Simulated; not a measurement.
# CH7IN2Si2: two geometries relaxed

Are the two ends of the inversion of the pyramid at N4 separate minima, and which lies lower? Each is relaxed from a guess. SMILES of the start: N=C[Si](N)([SiH3])I.

Program: an electronic-structure code. Level of theory: RKS B3LYP/def2-SVP. These are calculated values, not measurements.

## 1. The system as given

Bond lengths: N1–C2 1.355 Å, C2–Si3 1.900 Å, Si3–N4 1.760 Å, Si3–Si5 2.323 Å, Si3–I6 2.418 Å, N1–H7 1.031 Å, C2–H8 1.093 Å, N4–H9 1.070 Å, N4–H10 0.989 Å, Si5–H11 1.452 Å, Si5–H12 1.508 Å, Si5–H13 1.443 Å. Angles (14 of 19 angles, heavy atoms first): N1–C2–Si3 119.3°, C2–Si3–N4 108.5°, C2–Si3–Si5 106.8°, C2–Si3–I6 109.4°, N4–Si3–Si5 111.8°, N4–Si3–I6 109.2°, Si5–Si3–I6 111.1°, N1–C2–H8 122.9°, Si3–C2–H8 117.7°, C2–N1–H7 106.5°, Si3–N4–H9 101.0°, Si3–N4–H10 107.2°, Si3–Si5–H11 111.9°, Si3–Si5–H12 109.0°.

Coordinates:

```xyz
13

N     0.3333   -1.1476    2.1303
C    -0.3898   -0.2072    1.4746
Si   -0.4609   -0.2447   -0.4239
N     0.3911   -1.6786   -0.9871
Si    0.5509    1.7083   -1.1727
I    -2.7678   -0.3590   -1.1386
H     0.2290   -0.9481    3.1369
H    -0.9070    0.6084    1.9873
H    -0.3201   -2.4432   -0.7555
H     1.1014   -1.8752   -0.3271
H     0.4652    1.8442   -2.6153
H    -0.1335    2.8910   -0.5358
H     1.9287    1.8171   -0.7585
```

## 2. Relaxing end A

Input file input.yaml:

```yaml
crystal:
  periodic: [false, false, false]
  atoms:
    - { symbol: "N", position_ang: [0.3333, -1.1476, 2.1303] }
    - { symbol: C, position_ang: [-0.3898, -0.2072, 1.4746] }
    - { symbol: Si, position_ang: [-0.4609, -0.2447, -0.4239] }
    - { symbol: "N", position_ang: [0.3911, -1.6786, -0.9871] }
    - { symbol: Si, position_ang: [0.5509, 1.7083, -1.1727] }
    - { symbol: I, position_ang: [-2.7678, -0.359, -1.1386] }
    - { symbol: H, position_ang: [0.229, -0.9481, 3.1369] }
    - { symbol: H, position_ang: [-0.907, 0.6084, 1.9873] }
    - { symbol: H, position_ang: [-0.3201, -2.4432, -0.7555] }
    - { symbol: H, position_ang: [1.1014, -1.8752, -0.3271] }
    - { symbol: H, position_ang: [0.4652, 1.8442, -2.6153] }
    - { symbol: H, position_ang: [-0.1335, 2.891, -0.5358] }
    - { symbol: H, position_ang: [1.9287, 1.8171, -0.7585] }
basis:
  gaussian: { orbitals: def2-SVP }
hamiltonian:
  xc: b3lyp
relax:
  f_tol: 0.015
  max_steps: 40
```

On the command line:

```sh
dft run input.yaml --threads 2 --pin off --max-ram 3072MiB --backend cpu --events-out ev --progress --plain --runs-dir out
```

What it wrote, cut to the lines that bear on the results:

```text
Warning: RAYON_NUM_THREADS=2 ignored (pool sized by the plan → 2); use --threads N
[...]
Functional definition: B3LYP
[...]
1589 factors; integrals over basis functions are off by at most 6.4e-4 eV
[...]
mean field -27983.23232880 eV, -1028.3648203672 hartree, gradient 2.7e-5 eV, S^2 0.000000; 0 other end points of the search recorded, 0 dependent functions left out
[...]
reference -27983.23263681 eV, -1028.3648316865 hartree; 40, 40 occupied and 99, 99 virtual orbitals, 1589 factors
relax step   1: F+E_penalty+E_count = -27983.23232880 eV  Δ(F+E_penalty+E_count) = +0.000e0 eV  max|allowed force component| = 2.924e0 eV/Å  Δτ_max = 0.0000 Å  (29 SCF iters, accepted)
[...]
relax step   4: F+E_penalty+E_count = -27983.67979329 eV  Δ(F+E_penalty+E_count) = -7.967e-2 eV  max|allowed force component| = 6.990e-1 eV/Å  Δτ_max = 0.0544 Å  (33 SCF iters, accepted)
[...]
relax step   7: F+E_penalty+E_count = -27983.72101317 eV  Δ(F+E_penalty+E_count) = -5.364e-3 eV  max|allowed force component| = 1.067e-1 eV/Å  Δτ_max = 0.0525 Å  (31 SCF iters, accepted)
[...]
relax step  10: F+E_penalty+E_count = -27983.72283124 eV  Δ(F+E_penalty+E_count) = -2.795e-4 eV  max|allowed force component| = 1.910e-2 eV/Å  Δτ_max = 0.0121 Å  (26 SCF iters, accepted)
[...]
relax step  13: F+E_penalty+E_count = -27983.72573429 eV  Δ(F+E_penalty+E_count) = -2.594e-3 eV  max|allowed force component| = 9.457e-2 eV/Å  Δτ_max = 0.0978 Å  (32 SCF iters, accepted)
[...]
relax step  14: F+E_penalty+E_count = -27983.73055637 eV  Δ(F+E_penalty+E_count) = -4.822e-3 eV  max|allowed force component| = 1.995e-1 eV/Å  Δτ_max = 0.1000 Å  (32 SCF iters, accepted)
[...]
relax step  15: F+E_penalty+E_count = -27983.73588150 eV  Δ(F+E_penalty+E_count) = -5.325e-3 eV  max|allowed force component| = 6.035e-1 eV/Å  Δτ_max = 0.1487 Å  (31 SCF iters, accepted)
[...]
1589 factors; integrals over basis functions are off by at most 7.5e-4 eV
mean field -27983.77001180 eV, -1028.3845798530 hartree, gradient 1.2e-5 eV, S^2 0.000000; 0 other end points of the search recorded, 0 dependent functions left out
[...]
reference -27983.77032753 eV, -1028.3845914558 hartree; 40, 40 occupied and 99, 99 virtual orbitals, 1589 factors
```

## 3. The log goes on: end point A relaxed

The log, continued:

```text
relax step  16: F+E_penalty+E_count = -27983.77001180 eV  Δ(F+E_penalty+E_count) = -3.413e-2 eV  max|allowed force component| = 2.771e-1 eV/Å  Δτ_max = 0.2000 Å  (32 SCF iters, accepted)
these checks for a lower state are left out or cut short: starts, cluster_reference, orbital_swaps, neighbouring_geometries, increment
1589 factors; integrals over basis functions are off by at most 7.6e-4 eV
mean field evaluation 128: about -27983.7853 eV, gradient 1.3e-5 eV
mean field -27983.78532452 eV, -1028.3851425851 hartree, gradient 1.3e-5 eV, S^2 0.000000; 0 other end points of the search recorded, 0 dependent functions left out
the calculation of the forces begins
reference -27983.78563844 eV, -1028.3851541216 hartree; 40, 40 occupied and 99, 99 virtual orbitals, 1589 factors
relax step  17: F+E_penalty+E_count = -27983.78532452 eV  Δ(F+E_penalty+E_count) = -1.531e-2 eV  max|allowed force component| = 3.072e-1 eV/Å  Δτ_max = 0.1280 Å  (32 SCF iters, accepted)
these checks for a lower state are left out or cut short: starts, cluster_reference, orbital_swaps, neighbouring_geometries, increment
1589 factors; integrals over basis functions are off by at most 7.6e-4 eV
mean field -27983.79437653 eV, -1028.3854752405 hartree, gradient 2.0e-5 eV, S^2 0.000000; 0 other end points of the search recorded, 0 dependent functions left out
the calculation of the forces begins
reference -27983.79469179 eV, -1028.3854868259 hartree; 40, 40 occupied and 99, 99 virtual orbitals, 1589 factors
relax step  18: F+E_penalty+E_count = -27983.79437653 eV  Δ(F+E_penalty+E_count) = -9.052e-3 eV  max|allowed force component| = 8.961e-1 eV/Å  Δτ_max = 0.1959 Å  (32 SCF iters, accepted)
these checks for a lower state are left out or cut short: starts, cluster_reference, orbital_swaps, neighbouring_geometries, increment
1589 factors; integrals over basis functions are off by at most 7.5e-4 eV
mean field -27983.83837184 eV, -1028.3870920383 hartree, gradient 1.3e-5 eV, S^2 0.000000; 0 other end points of the search recorded, 0 dependent functions left out
the calculation of the forces begins
reference -27983.83868769 eV, -1028.3871036456 hartree; 40, 40 occupied and 99, 99 virtual orbitals, 1589 factors
relax step  19: F+E_penalty+E_count = -27983.83837184 eV  Δ(F+E_penalty+E_count) = -4.400e-2 eV  max|allowed force component| = 4.068e-1 eV/Å  Δτ_max = 0.2000 Å  (32 SCF iters, accepted)
these checks for a lower state are left out or cut short: starts, cluster_reference, orbital_swaps, neighbouring_geometries, increment
1589 factors; integrals over basis functions are off by at most 7.4e-4 eV
mean field -27983.87643566 eV, -1028.3884908576 hartree, gradient 1.7e-5 eV, S^2 0.000000; 0 other end points of the search recorded, 0 dependent functions left out
the calculation of the forces begins
reference -27983.87675316 eV, -1028.3885025258 hartree; 40, 40 occupied and 99, 99 virtual orbitals, 1589 factors
relax step  20: F+E_penalty+E_count = -27983.87643566 eV  Δ(F+E_penalty+E_count) = -3.806e-2 eV  max|allowed force component| = 2.397e-1 eV/Å  Δτ_max = 0.2000 Å  (31 SCF iters, accepted)
these checks for a lower state are left out or cut short: starts, cluster_reference, orbital_swaps, neighbouring_geometries, increment
1589 factors; integrals over basis functions are off by at most 7.3e-4 eV
mean field -27983.88224915 eV, -1028.3887044997 hartree, gradient 1.3e-5 eV, S^2 0.000000; 0 other end points of the search recorded, 0 dependent functions left out
the calculation of the forces begins
reference -27983.88256530 eV, -1028.3887161178 hartree; 40, 40 occupied and 99, 99 virtual orbitals, 1589 factors
relax step  21: F+E_penalty+E_count = -27983.88224915 eV  Δ(F+E_penalty+E_count) = -5.813e-3 eV  max|allowed force component| = 2.759e-1 eV/Å  Δτ_max = 0.1562 Å  (31 SCF iters, accepted)
these checks for a lower state are left out or cut short: starts, cluster_reference, orbital_swaps, neighbouring_geometries, increment
1589 factors; integrals over basis functions are off by at most 7.4e-4 eV
mean field evaluation 160: about -27983.8907 eV, gradient 1.3e-1 eV
mean field -27983.89078083 eV, -1028.3890180331 hartree, gradient 9.7e-6 eV, S^2 0.000000; 0 other end points of the search recorded, 0 dependent functions left out
the calculation of the forces begins
reference -27983.89109752 eV, -1028.3890296712 hartree; 40, 40 occupied and 99, 99 virtual orbitals, 1589 factors
relax step  22: F+E_penalty+E_count = -27983.89078083 eV  Δ(F+E_penalty+E_count) = -8.532e-3 eV  max|allowed force component| = 7.632e-2 eV/Å  Δτ_max = 0.0763 Å  (33 SCF iters, accepted)
these checks for a lower state are left out or cut short: starts, cluster_reference, orbital_swaps, neighbouring_geometries, increment
1589 factors; integrals over basis functions are off by at most 7.4e-4 eV
mean field -27983.89273939 eV, -1028.3890900087 hartree, gradient 2.4e-5 eV, S^2 0.000000; 0 other end points of the search recorded, 0 dependent functions left out
the calculation of the forces begins
reference -27983.89305622 eV, -1028.3891016519 hartree; 40, 40 occupied and 99, 99 virtual orbitals, 1589 factors
relax step  23: F+E_penalty+E_count = -27983.89273939 eV  Δ(F+E_penalty+E_count) = -1.959e-3 eV  max|allowed force component| = 4.243e-2 eV/Å  Δτ_max = 0.0406 Å  (31 SCF iters, accepted)
these checks for a lower state are left out or cut short: starts, cluster_reference, orbital_swaps, neighbouring_geometries, increment
1589 factors; integrals over basis functions are off by at most 7.4e-4 eV
mean field -27983.89446576 eV, -1028.3891534518 hartree, gradient 2.4e-5 eV, S^2 0.000000; 0 other end points of the search recorded, 0 dependent functions left out
the calculation of the forces begins
reference -27983.89478215 eV, -1028.3891650788 hartree; 40, 40 occupied and 99, 99 virtual orbitals, 1589 factors
relax step  24: F+E_penalty+E_count = -27983.89446576 eV  Δ(F+E_penalty+E_count) = -1.726e-3 eV  max|allowed force component| = 4.695e-2 eV/Å  Δτ_max = 0.0358 Å  (33 SCF iters, accepted)
these checks for a lower state are left out or cut short: starts, cluster_reference, orbital_swaps, neighbouring_geometries, increment
1589 factors; integrals over basis functions are off by at most 7.4e-4 eV
mean field -27983.89507270 eV, -1028.3891757566 hartree, gradient 2.4e-5 eV, S^2 0.000000; 0 other end points of the search recorded, 0 dependent functions left out
the calculation of the forces begins
reference -27983.89538873 eV, -1028.3891873703 hartree; 40, 40 occupied and 99, 99 virtual orbitals, 1589 factors
relax step  25: F+E_penalty+E_count = -27983.89507270 eV  Δ(F+E_penalty+E_count) = -6.069e-4 eV  max|allowed force component| = 6.139e-2 eV/Å  Δτ_max = 0.0361 Å  (32 SCF iters, accepted)
these checks for a lower state are left out or cut short: starts, cluster_reference, orbital_swaps, neighbouring_geometries, increment
1589 factors; integrals over basis functions are off by at most 7.4e-4 eV
mean field -27983.89533305 eV, -1028.3891853239 hartree, gradient 1.2e-5 eV, S^2 0.000000; 0 other end points of the search recorded, 0 dependent functions left out
the calculation of the forces begins
reference -27983.89564896 eV, -1028.3891969336 hartree; 40, 40 occupied and 99, 99 virtual orbitals, 1589 factors
relax step  26: F+E_penalty+E_count = -27983.89533305 eV  Δ(F+E_penalty+E_count) = -2.603e-4 eV  max|allowed force component| = 5.061e-2 eV/Å  Δτ_max = 0.0070 Å  (27 SCF iters, accepted)
these checks for a lower state are left out or cut short: starts, cluster_reference, orbital_swaps, neighbouring_geometries, increment
1589 factors; integrals over basis functions are off by at most 7.4e-4 eV
mean field evaluation 192: about -27983.8740 eV, gradient 5.8e-1 eV
mean field -27983.89537674 eV, -1028.3891869297 hartree, gradient 9.5e-6 eV, S^2 0.000000; 0 other end points of the search recorded, 0 dependent functions left out
the calculation of the forces begins
reference -27983.89569255 eV, -1028.3891985355 hartree; 40, 40 occupied and 99, 99 virtual orbitals, 1589 factors
relax step  27: F+E_penalty+E_count = -27983.89537674 eV  Δ(F+E_penalty+E_count) = -4.370e-5 eV  max|allowed force component| = 1.605e-2 eV/Å  Δτ_max = 0.0157 Å  (28 SCF iters, accepted)
these checks for a lower state are left out or cut short: starts, cluster_reference, orbital_swaps, neighbouring_geometries, increment
1589 factors; integrals over basis functions are off by at most 7.4e-4 eV
mean field -27983.89543354 eV, -1028.3891890172 hartree, gradient 2.2e-5 eV, S^2 0.000000; 0 other end points of the search recorded, 0 dependent functions left out
the calculation of the forces begins
reference -27983.89574935 eV, -1028.3892006228 hartree; 40, 40 occupied and 99, 99 virtual orbitals, 1589 factors
relax step  28: F+E_penalty+E_count = -27983.89543354 eV  Δ(F+E_penalty+E_count) = -5.680e-5 eV  max|allowed force component| = 1.488e-2 eV/Å  Δτ_max = 0.0043 Å  (25 SCF iters, accepted)
1589 factors; integrals over basis functions are off by at most 7.4e-4 eV
mean field -27983.89543354 eV, -1028.3891890172 hartree, gradient 2.2e-5 eV, S^2 0.000000; 1 other end points of the search recorded, 0 dependent functions left out
the calculation of the forces begins
reference -27983.89574935 eV, -1028.3892006228 hartree; 40, 40 occupied and 99, 99 virtual orbitals, 1589 factors
Total energy: -27983.89574935 eV, -1028.3892006228 hartree
Atom 0 at     0.156760    -1.227927     2.217654 Å, force    -0.001063     0.008987    -0.003488 eV/Å
Atom 1 at    -0.330475    -0.198046     1.644553 Å, force    -0.005358    -0.014876    -0.001255 eV/Å
Atom 2 at    -0.366635    -0.194828    -0.260006 Å, force     0.006201     0.002609     0.000588 eV/Å
Atom 3 at     0.470176    -1.621445    -0.699473 Å, force     0.005272    -0.001592     0.007173 eV/Å
Atom 4 at     0.494285     1.734031    -1.302070 Å, force    -0.000543    -0.004550    -0.000031 eV/Å
Atom 5 at    -2.844807    -0.142897    -0.811344 Å, force    -0.003472     0.001067     0.002163 eV/Å
Atom 6 at     0.103589    -1.155638     3.243038 Å, force     0.002612    -0.004627     0.002250 eV/Å
Atom 7 at    -0.761211     0.660008     2.200573 Å, force    -0.000460     0.008650    -0.000876 eV/Å
Atom 8 at     0.534505    -1.981964    -1.644551 Å, force    -0.002759     0.001018    -0.006636 eV/Å
Atom 9 at     0.530532    -2.343055     0.017997 Å, force    -0.001397     0.000467     0.000486 eV/Å
Atom 10 at     0.344427     1.599147    -2.780698 Å, force     0.002326     0.001218     0.002134 eV/Å
Atom 11 at    -0.253036     2.938748    -0.838177 Å, force     0.000033    -0.000962    -0.001620 eV/Å
Atom 12 at     1.942388     1.899265    -0.972897 Å, force    -0.001392     0.002590    -0.000889 eV/Å
Dipole moment:     0.330230    -0.025382     0.221266 e Å
```

It took 3.7 min on 2 threads of AMD EPYC 7R13 (Zen 3), shared host; peak memory 0.48 GiB.

Relaxation path:

| step | energy from step 1 (eV) | largest force component (eV/Å) |
| --- | --- | --- |
| 1 | 0.0000 | 2.9240 |
| 2 | -0.3415 | 1.5301 |
| 3 | -0.3678 | 1.7433 |
| 4 | -0.4475 | 0.6990 |
| 5 | -0.4731 | 0.4976 |
| 6 | -0.4833 | 0.2077 |
| 7 | -0.4887 | 0.1067 |
| 8 | -0.4897 | 0.0560 |
| 9 | -0.4902 | 0.0384 |
| 10 | -0.4905 | 0.0191 |
| 11 | -0.4908 | 0.0622 |
| 12x | -0.4896 | 0.5903 |
| 13 | -0.4934 | 0.0946 |
| 14 | -0.4982 | 0.1995 |
| 15 | -0.5036 | 0.6035 |
| 16 | -0.5377 | 0.2771 |
| 17 | -0.5530 | 0.3071 |
| 18 | -0.5620 | 0.8961 |
| 19 | -0.6060 | 0.4068 |
| 20 | -0.6441 | 0.2397 |
| 21 | -0.6499 | 0.2759 |
| 22 | -0.6585 | 0.0763 |
| 23 | -0.6604 | 0.0424 |
| 24 | -0.6621 | 0.0470 |
| 25 | -0.6627 | 0.0614 |
| 26 | -0.6630 | 0.0506 |
| 27 | -0.6630 | 0.0160 |
| 28 | -0.6631 | 0.0149 |

Step 1 is the start. 1 step was tried and not accepted (marked x).

After: Bond lengths: N1–C2 1.275 Å, C2–Si3 1.905 Å, Si3–N4 1.711 Å, Si3–Si5 2.355 Å, Si3–I6 2.539 Å, N1–H7 1.029 Å, C2–H8 1.109 Å, N4–H9 1.014 Å, N4–H10 1.019 Å, Si5–H11 1.492 Å, Si5–H12 1.492 Å, Si5–H13 1.494 Å. Angles (14 of 19 angles, heavy atoms first): N1–C2–Si3 117.3°, C2–Si3–N4 104.2°, C2–Si3–Si5 115.9°, C2–Si3–I6 103.6°, N4–Si3–Si5 113.0°, N4–Si3–I6 116.0°, Si5–Si3–I6 104.1°, N1–C2–H8 123.2°, Si3–C2–H8 119.5°, C2–N1–H7 111.8°, Si3–N4–H9 124.5°, Si3–N4–H10 116.0°, Si3–Si5–H11 109.1°, Si3–Si5–H12 109.9°.

[end of part 1 of 2]
